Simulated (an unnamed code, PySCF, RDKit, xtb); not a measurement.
# Si2NH3Cl+: a search for the lowest isomer, part 2 of 2

Only the formula Si2NH3Cl+ is given (charge +1). Aim: find the structure of lowest free energy at 298.15 K, then its properties.

xtb, the unnamed code and PySCF; isolated molecules. Earlier steps stand in the parts before.

### 12 The ranking

Energies in kcal/mol from c261c; G adds the thermal terms to the CCSD(T)/def2-TZVP energy.

```tsv
label	SMILES	spin	B3LYP-D3(BJ)/def2-SVP	HF/def2-TZVP	MP2/def2-TZVP	CCSD(T)/def2-TZVP	G	share at equilibrium	T1
c261c	[NH]1[Si][Cl][SiH2]1 ‡	singlet	0.0	0.0	0.0	0.0	0.0	100.0 %	0.014
c261b	[Si]=[NH+][SiH2]Cl	singlet	9.1	5.0	8.7	8.3	6.5	< 0.1 %	0.014
c264ar	[Cl][SiH2]1[NH][Si]1 ‡	singlet	8.8	9.3	7.8	7.4	6.8	< 0.1 %	0.015
```

‡ marks the bonded skeleton alone, with all bonds drawn single: no Lewis structure was assigned that passes a check against the bond lengths.

Lowest found: c261c, `[NH]1[Si][Cl][SiH2]1` ‡, a singlet of point group Cs. Bond lengths: Cl1–Si3 2.519 Å, N2–Si3 1.714 Å, Cl1–Si4 2.170 Å, N2–Si4 1.767 Å, N2–H5 1.025 Å, Si4–H6 1.473 Å, Si4–H7 1.473 Å. Some angles: Cl1–Si3–N2 80.2°, Si3–Cl1–Si4 76.4°, Si3–N2–Si4 113.5°, Cl1–Si4–N2 89.9°, Si3–N2–H5 123.1°, Si4–N2–H5 123.4°, Cl1–Si4–H6 108.4°, Cl1–Si4–H7 108.4°, N2–Si4–H6 114.6°, N2–Si4–H7 114.6°.

```xyz
7

Cl    1.3565    0.4082   -1.1612
N    -0.1977   -1.8692   -1.6213
Si   -0.9310   -0.5725   -0.7727
Si    1.4776   -1.5509   -2.0856
H    -0.6866   -2.7435   -1.8368
H     1.6881   -1.3698   -3.5323
H     2.4776   -2.3484   -1.3548
```

‡ marks the bonded skeleton alone, with all bonds drawn single: no Lewis structure was assigned that passes a check against the bond lengths.

### 13 Density, orbitals and dipole (PBE0/def2-TZVPD)

File input.yaml:

```yaml
crystal:
  periodic: [false, false, false]
  atoms:
    - {symbol: Cl, position_ang: [1.356541, 0.408242, -1.161209]}
    - {symbol: "N", position_ang: [-0.197669, -1.869198, -1.621261]}
    - {symbol: Si, position_ang: [-0.931008, -0.572486, -0.772694]}
    - {symbol: Si, position_ang: [1.477555, -1.550913, -2.085602]}
    - {symbol: H, position_ang: [-0.686586, -2.743499, -1.836834]}
    - {symbol: H, position_ang: [1.688134, -1.369794, -3.532343]}
    - {symbol: H, position_ang: [2.477635, -2.348412, -1.354818]}
basis:
  gaussian:
    orbitals: def2-TZVPD
total_charge: 1
hamiltonian:
  xc: pbe0
output: {forces: true, orbitals: {seedname: orbitals}}
```

Command:

```bash
$ dft run input.yaml --threads 2 --pin off --max-ram 4350MiB --events-out events.jsonl --progress --plain --runs-dir runs
```

Output, shortened:

```text
Warning: RAYON_NUM_THREADS=2 ignored (pool sized by the plan → 2); use --threads N
Functional definition: PBE0
  name "PBE0"
[...]
1232 factors; their error is unknown
[...]
mean field -29800.19934892 eV, -1095.1371267721 hartree, gradient 1.5e-5 eV, S^2 0.000000; 0 other end points of the search recorded, 0 dependent functions left out
[...]
reference -29800.19938567 eV, -1095.1371281228 hartree; 27, 27 occupied and 169, 169 virtual orbitals, 1232 factors
[...]
Atom 2 at    -0.931008    -0.572486    -0.772694 Å, force     0.718964    -0.367252    -0.425612 eV/Å
Atom 3 at     1.477555    -1.550913    -2.085602 Å, force    -0.636375     0.355456     0.390641 eV/Å
Atom 4 at    -0.686586    -2.743499    -1.836834 Å, force     0.185902     0.336467     0.083676 eV/Å
Atom 5 at     1.688134    -1.369794    -3.532343 Å, force    -0.008635     0.002566     0.064581 eV/Å
Atom 6 at     2.477635    -2.348412    -1.354818 Å, force    -0.041440     0.043174    -0.025905 eV/Å
Dipole moment:    -0.403694    -0.493761    -0.075548 e Å
```

Wall time 7.2 s (2 threads of Arm Neoverse V2, shared host).

### 14 Frequencies after a tight-binding relaxation (GFN2-xTB)

File start.xyz:

```xyz
7
c261c
Cl     1.356541     0.408242    -1.161209
N     -0.197669    -1.869198    -1.621261
Si    -0.931008    -0.572486    -0.772694
Si     1.477555    -1.550913    -2.085602
H     -0.686586    -2.743499    -1.836834
H      1.688134    -1.369794    -3.532343
H      2.477635    -2.348412    -1.354818
```

Command:

```bash
$ xtb start.xyz --gfn 2 --ohess tight --chrg 1
```

Output, shortened:

```text
[...]
         ::                     SUMMARY                     ::
         :::::::::::::::::::::::::::::::::::::::::::::::::::::
         :: total energy             -12.097285313496 Eh    ::
         :: gradient norm              0.000162392472 Eh/a0 ::
         :: HOMO-LUMO gap              3.317024960704 eV    ::
         ::.................................................::
         :: SCC energy               -12.169408836365 Eh    ::
         :: -> isotropic ES            0.116396154349 Eh    ::
         :: -> anisotropic ES         -0.005004390204 Eh    ::
         :: -> anisotropic XC         -0.007060799990 Eh    ::
         :: -> dispersion             -0.004968621919 Eh    ::
         :: repulsion energy           0.072123522869 Eh    ::
         :: add. restraining           0.000000000000 Eh    ::
         :: total charge               1.000000000000 e     ::
         :::::::::::::::::::::::::::::::::::::::::::::::::::::
[...]
          | TOTAL ENERGY              -12.097285313521 Eh   |
          | TOTAL ENTHALPY            -12.056840651354 Eh   |
          | TOTAL FREE ENERGY         -12.094294331388 Eh   |
          | GRADIENT NORM               0.000161858735 Eh/α |
[...]
```

### 15 Electronic excitations (TD-PBE0/def2-SVPD)

An in-house driver calls PySCF's response routines at TD-PBE0/def2-SVPD; it has no typed input.

Output:

```text
coarse grid: 7800 points
cycle   1  E = -1094.5498010088  dE =  4.808e-01  |g| = 4.251e-01  |ddm| = 3.266e+00
cycle   2  E = -1094.5067947156  dE =  4.301e-02  |g| = 6.146e-01  |ddm| = 1.292e+00
cycle   3  E = -1094.5984984536  dE = -9.170e-02  |g| = 1.105e-01  |ddm| = 6.514e-01
cycle   4  E = -1094.6016180412  dE = -3.120e-03  |g| = 3.108e-02  |ddm| = 2.273e-01
cycle   5  E = -1094.6018901124  dE = -2.721e-04  |g| = 5.516e-03  |ddm| = 5.862e-02
cycle   6  E = -1094.6018977239  dE = -7.612e-06  |g| = 1.903e-03  |ddm| = 1.263e-02
final grid: 62712 points
cycle   7  E = -1094.7208036210  dE = -6.397e-06  |g| = 4.840e-03  |ddm| = 2.182e-02
cycle   8  E = -1094.7207962834  dE =  7.338e-06  |g| = 7.454e-03  |ddm| = 1.347e-02
cycle   9  E = -1094.7208094210  dE = -1.314e-05  |g| = 8.894e-04  |ddm| = 7.824e-03
cycle  10  E = -1094.7208096530  dE = -2.320e-07  |g| = 9.198e-05  |ddm| = 1.408e-03
cycle  11  E = -1094.7208096551  dE = -2.098e-09  |g| = 4.240e-05  |ddm| = 2.436e-04
cycle  12  E = -1094.7208096556  dE = -4.964e-10  |g| = 9.227e-06  |ddm| = 8.025e-05
converged SCF energy = -1094.7208096556

Static polarisability (au): isotropic 64.998, principal 51.515 65.918 77.561

Singlet excitations
state   eV       nm        f      main configurations
  1   5.2024    238.3   0.04516   H->L 0.98
  2   5.5142    224.8   0.10882   H->L+1 0.95
  3   5.6233    220.5   0.00363   H-1->L+1 0.95
  4   5.9565    208.1   0.06616   H-1->L 0.94
  5   6.1698    201.0   0.01870   H-2->L 0.94
  6   6.2778    197.5   0.00115   H-2->L+1 0.94
  7   6.7655    183.3   0.04471   H->L+2 0.94
  8   7.0101    176.9   0.00002   H-1->L+2 0.97

Triplet excitations (Tamm-Dancoff, eV): 3.4000 3.8376 4.5620
```

The roots found:

```tsv
excited state	energy (eV)	strength
1	5.202	0.0452
2	5.514	0.1088
3	5.623	0.0036
4	5.957	0.0662
5	6.170	0.0187
6	6.278	0.0011
7	6.766	0.0447
8	7.010	0.0000
```

### 16 NMR shieldings (GIAO PBE0/pcSseg-1)

An in-house driver calls PySCF's response routines at GIAO PBE0/pcSseg-1; it has no typed input.

Output:

```text
coarse grid: 7800 points
cycle   1  E = -1094.9480279408  dE =  5.139e-01  |g| = 4.565e-01  |ddm| = 2.478e+00
cycle   2  E = -1094.9003887694  dE =  4.764e-02  |g| = 6.617e-01  |ddm| = 1.019e+00
cycle   3  E = -1094.9998367728  dE = -9.945e-02  |g| = 1.196e-01  |ddm| = 5.302e-01
cycle   4  E = -1095.0033579214  dE = -3.521e-03  |g| = 2.904e-02  |ddm| = 1.265e-01
cycle   5  E = -1095.0035426579  dE = -1.847e-04  |g| = 7.751e-03  |ddm| = 3.464e-02
cycle   6  E = -1095.0035546161  dE = -1.196e-05  |g| = 1.892e-03  |ddm| = 9.978e-03
cycle   7  E = -1095.0035556605  dE = -1.044e-06  |g| = 3.260e-04  |ddm| = 2.604e-03
final grid: 62712 points
cycle   8  E = -1095.0215349531  dE = -1.163e-05  |g| = 5.348e-03  |ddm| = 9.647e-03
cycle   9  E = -1095.0215247279  dE =  1.023e-05  |g| = 8.458e-03  |ddm| = 8.305e-03
cycle  10  E = -1095.0215400703  dE = -1.534e-05  |g| = 8.703e-04  |ddm| = 5.704e-03
cycle  11  E = -1095.0215402097  dE = -1.394e-07  |g| = 1.919e-04  |ddm| = 8.759e-04
cycle  12  E = -1095.0215402199  dE = -1.020e-08  |g| = 3.886e-05  |ddm| = 2.374e-04
cycle  13  E = -1095.0215402202  dE = -3.276e-10  |g| = 1.044e-05  |ddm| = 5.085e-05
converged SCF energy = -1095.0215402202

GIAO shielding tensors (ppm)
atom      isotropic    diamagn.    paramagn.     s11        s22        s33       span
  0 Cl     779.625    1150.221    -370.596    612.448    784.570    941.858    329.410
  1 N       72.992     330.705    -257.712   -130.349    169.782    179.544    309.893
  2 Si     176.443     875.537    -699.094   -119.411     31.806    616.933    736.344
  3 Si     333.436     877.476    -544.040    278.342    352.036    369.929     91.586
  4 H       24.566      28.154      -3.587     20.919     23.818     28.962      8.043
  5 H       24.842      25.027      -0.185     21.995     22.489     30.042      8.046
  6 H       24.842      26.056      -1.214     21.995     22.489     30.042      8.047
```

Isotropic shieldings (absolute, not shifts):

```tsv
atoms	shielding (ppm)
Cl1	779.6
N2	73.0
Si3	176.4
Si4	333.4
H5	24.57
H6	24.84
H7	24.84
```

### 17 One electron fewer at the same geometry (PBE0/def2-TZVPD)

File input.yaml:

```yaml
crystal:
  periodic: [false, false, false]
  atoms:
    - {symbol: Cl, position_ang: [1.356541, 0.408242, -1.161209]}
    - {symbol: N, position_ang: [-0.197669, -1.869198, -1.621261]}
    - {symbol: Si, position_ang: [-0.931008, -0.572486, -0.772694]}
    - {symbol: Si, position_ang: [1.477555, -1.550913, -2.085602]}
    - {symbol: H, position_ang: [-0.686586, -2.743499, -1.836834]}
    - {symbol: H, position_ang: [1.688134, -1.369794, -3.532343]}
    - {symbol: H, position_ang: [2.477635, -2.348412, -1.354818]}
basis:
  gaussian: {orbitals: def2-TZVPD}
magnetization: {spin_polarized: true, initial_magnetization: 1}
hamiltonian: {xc: pbe0}
total_charge: 2
```

Command:

```bash
$ dft run input.yaml --threads 2 --pin off --max-ram 4350MiB --events-out events.jsonl --progress --plain --runs-dir runs
```

Output, shortened:

```text
Warning: RAYON_NUM_THREADS=2 ignored (pool sized by the plan → 2); use --threads N
Functional definition: PBE0
  name "PBE0"
[...]
1232 factors; their error is unknown
[...]
mean field -29784.51783559 eV, -1094.5608417867 hartree, gradient 1.5e-5 eV, S^2 0.760274; 5 other end points of the search recorded, 0 dependent functions left out
reference -29784.51786927 eV, -1094.5608430243 hartree; 27, 26 occupied and 169, 170 virtual orbitals, 1232 factors
Total energy: -29784.51786927 eV, -1094.5608430243 hartree
```

Wall time 25 s (2 threads of Arm Neoverse V2, shared host); peak memory 0.68 GiB.

Difference from the parent: 15.68 eV.

### 18 One electron more at the same geometry (PBE0/def2-TZVPD)

File input.yaml:

```yaml
crystal:
  periodic: [false, false, false]
  atoms:
    - {symbol: Cl, position_ang: [1.356541, 0.408242, -1.161209]}
    - {symbol: "N", position_ang: [-0.197669, -1.869198, -1.621261]}
    - {symbol: Si, position_ang: [-0.931008, -0.572486, -0.772694]}
    - {symbol: Si, position_ang: [1.477555, -1.550913, -2.085602]}
    - {symbol: H, position_ang: [-0.686586, -2.743499, -1.836834]}
    - {symbol: H, position_ang: [1.688134, -1.369794, -3.532343]}
    - {symbol: H, position_ang: [2.477635, -2.348412, -1.354818]}
basis:
  gaussian:
    orbitals: def2-TZVPD
magnetization:
  spin_polarized: true
  initial_magnetization: 1
scf:
  lower_state_search: "off"
hamiltonian:
  xc: pbe0
```

Command:

```bash
$ dft run input.yaml --threads 2 --pin off --max-ram 4350MiB --events-out events.jsonl --progress --plain --runs-dir runs
```

Output, shortened:

```text
Warning: RAYON_NUM_THREADS=2 ignored (pool sized by the plan → 2); use --threads N
Functional definition: PBE0
  name "PBE0"
[...]
1232 factors; their error is unknown
[...]
mean field -29805.67830624 eV, -1095.3384747399 hartree, gradient 8.1e-6 eV, S^2 0.759064; 0 other end points of the search recorded, 0 dependent functions left out
reference -29805.67834755 eV, -1095.3384762582 hartree; 28, 27 occupied and 168, 169 virtual orbitals, 1232 factors
Total energy: -29805.67834755 eV, -1095.3384762582 hartree
Checks for a lower state left out: stability, starts, cluster_reference, orbital_swaps, neighbouring_geometries, increment
```

Run time: 6.9 s. Hardware: 2 threads of Arm Neoverse V2, shared host; peak memory 0.59 GiB.

Parent less the species with the added electron: 5.48 eV.

### 19 The triplet at the same geometry (PBE0/def2-TZVPD)

input.yaml, as its differences from that of step 18:

```diff
@@ -11,10 +11,5 @@
 basis:
-  gaussian:
-    orbitals: def2-TZVPD
-magnetization:
-  spin_polarized: true
-  initial_magnetization: 1
-scf:
-  lower_state_search: "off"
-hamiltonian:
-  xc: pbe0
+  gaussian: {orbitals: def2-TZVPD}
+total_charge: 1
+magnetization: {spin_polarized: true, initial_magnetization: 2}
+hamiltonian: {xc: {name: PBE0}}
```

Command:

```bash
$ dft run input.yaml --threads 2 --pin off --max-ram 4350MiB --events-out events.jsonl --progress --plain --runs-dir runs
```

Output, shortened:

```text
Warning: RAYON_NUM_THREADS=2 ignored (pool sized by the plan → 2); use --threads N
Functional definition: PBE0
  name "PBE0"
[...]
1232 factors; their error is unknown
[...]
mean field -29796.78673710 eV, -1095.0117156010 hartree, gradient 1.3e-5 eV, S^2 2.003626; 4 other end points of the search recorded, 0 dependent functions left out
reference -29796.78677476 eV, -1095.0117169850 hartree; 28, 26 occupied and 168, 170 virtual orbitals, 1232 factors
Total energy: -29796.78677476 eV, -1095.0117169850 hartree
```

It took 18 s on 2 threads of Arm Neoverse V2, shared host; peak memory 0.69 GiB.

It lies 3.41 eV above the singlet.

### 20 Stability of the closed-shell solution (PBE0/def2-SVP)

File job.py:

```python
# ClH3NSi2
from pyscf import gto, dft

molecule = gto.M(
    atom='''
Cl       1.356541       0.408242      -1.161209
N       -0.197669      -1.869198      -1.621261
Si      -0.931008      -0.572486      -0.772694
Si       1.477555      -1.550913      -2.085602
H       -0.686586      -2.743499      -1.836834
H        1.688134      -1.369794      -3.532343
H        2.477635      -2.348412      -1.354818
''',
    max_memory=3100,
    verbose=3,
    charge=1,
    spin=0,
    basis='def2-svp',
)

calc0 = dft.RKS(molecule)
calc0.xc = 'pbe0'
calc0 = calc0.density_fit(auxbasis='def2-universal-jkfit')
calc0.grids.level = 3
calc0.max_cycle = 100
calc0.kernel()
if not calc0.converged:
    calc0 = calc0.newton().run(calc0.mo_coeff, calc0.mo_occ)

etot = calc0.e_tot
print('E = %.10f Eh' % etot)
mo_i, mo_e, stable_i, stable_e = calc0.stability(internal=True, external=True, return_status=True)
print('stable: internal', stable_i, 'external', stable_e)
```

Command:

```bash
$ OMP_NUM_THREADS=2 python job.py
```

Output:

```text
converged SCF energy = -1094.70491958487
E = -1094.7049195849 Eh
<class 'pyscf.df.df_jk.DFRKS'> wavefunction is stable in the internal stability analysis
<class 'pyscf.df.df_jk.DFRKS'> wavefunction is stable in the real -> complex stability analysis
<class 'pyscf.df.df_jk.DFRKS'> wavefunction is stable in the RHF/RKS -> UHF/UKS stability analysis
stable: internal True external True
```

### 21 What came out

This closing draws on all 2 parts.

```
                                                        quantity                                                                                value
                                          lowest structure found                                                  [NH]1[Si][Cl][SiH2]1 ‡, singlet, Cs
                                                   next finalist                                [Si]=[NH+][SiH2]Cl, singlet, 6.5 kcal/mol higher in G
                       share at equilibrium, among the finalists                                                                              100.0 %
                                                          funnel  42 starts, 36 minima at GFN2-xTB, 10 screening runs, 2 rescued, 6 relaxed, 3 ranked
harmonic wavenumbers, lowest and highest (B3LYP-D3(BJ)/def2-SVP)                                                                    170 and 3519 cm⁻¹
                             rotational constants, same geometry                                                         0.1541, 0.1209, 0.06953 cm⁻¹
                                   HOMO energy (PBE0/def2-TZVPD)                                                                            -13.58 eV
                                   LUMO energy (PBE0/def2-TZVPD)                                                                             -7.38 eV
                                 HOMO–LUMO gap (PBE0/def2-TZVPD)                                                                              6.19 eV
                           lowest excitation (TD-PBE0/def2-SVPD)                                                                  5.20 eV (f = 0.045)
                    strongest of the states computed, same level                                                                  5.51 eV (f = 0.109)
             lowest triplet excitation, same level, Tamm-Dancoff                                                                              3.40 eV
                                      vertical ionisation energy                                                                             15.68 eV
                  vertical recombination energy (electron added)                                                                              5.48 eV
                                   vertical triplet less singlet                                                                             +3.41 eV
```

What this shows: The lowest structure found is `[NH]1[Si][Cl][SiH2]1` ‡. The margin of 6.5 kcal/mol over the next finalist is beyond the usual error of the last level; it says nothing of structures that weren't ranked. B3LYP-D3(BJ)/def2-SVP, HF/def2-TZVP and MP2/def2-TZVP already put its bonding pattern lowest among the structures in one piece. One minimum inside the window was never screened. Lowest found is not proven lowest: the search is finite, and each finalist counts with one conformer. Patterns outside the rules of the enumeration were met only by chance.

‡ marks the bonded skeleton alone, with all bonds drawn single: no Lewis structure was assigned that passes a check against the bond lengths.
